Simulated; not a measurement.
Task: energies of removing a hydrogen of C3H6S2, SMILES C1CSCS1, with the program's Python interface. Give the script and its output. Use (for the species named): Hartree-Fock, cc-pVDZ basis, multiplicity 1.

Input file `c3h6s2.xyz`:
```text
11

C    -0.66270    0.99170   -0.19840
C    -1.12940   -0.41190    0.12900
S     0.21770   -1.24360    1.00840
C     1.57470   -0.50940    0.06090
S     0.97390    0.85810   -0.96220
H    -0.59030    1.61140    0.70220
H    -1.35490    1.48410   -0.88780
H    -2.02510   -0.39070    0.75700
H    -1.37040   -0.97710   -0.77810
H     2.34000   -0.14240    0.75010
H     2.02660   -1.27020   -0.58110
```

`bde_c3h6s2.py`:
```python
"""Cost of removing each kind of hydrogen from C3H6S2, fragments frozen."""

import dft as az


def energy(molecule, charge=0, unpaired=0):
    calc = molecule.calculation().basis(gaussian="cc-pVDZ").functional("hf")
    if charge:
        calc = calc.charge(charge)
    if unpaired:
        calc = calc.spin("collinear", total=unpaired)
    return calc.run(threads=1).report["free_energy_ev"]

def without(molecule, index):
    rest = az.Crystal.molecule()
    for i, site in enumerate(molecule.cartesian_sites):
        if i != index:
            rest = rest.atom(site.symbol, site.position_ang)
    return rest


def main() -> None:
    system = az.Crystal.molecule_from_extxyz("c3h6s2.xyz")

    whole = energy(system, 0)
    hydrogen = energy(az.Crystal.molecule().atom("H", (0, 0, 0)), 0, 1)
    print(f"E(molecule) = {whole:.5f} eV, E(H) = {hydrogen:.5f} eV")
    for index in [8, 10]:
        radical = energy(without(system, index), 0, 1)
        print(f"H{index}: homolysis {23.060548 * (radical + hydrogen - whole):.1f} kcal/mol")


if __name__ == "__main__":
    main()
```

```console
$ python bde_c3h6s2.py
E(molecule) = -24821.03477 eV, E(H) = -13.58606 eV
H8: homolysis 83.4 kcal/mol
H10: homolysis 80.2 kcal/mol
```

Total energies depend on the basis set; only differences at equal settings carry meaning. The geometry is a force-field or estimated start, not a minimum of this method, and the basis set is short of its limit. All parts are taken at fixed geometry, without zero-point energy. Hartree-Fock leaves correlation out, so bond, atomisation and ionisation energies come out well too low. Finished in 6.3 s on 1 thread of Arm Neoverse V2 (shared host), peak memory 0.31 GiB.
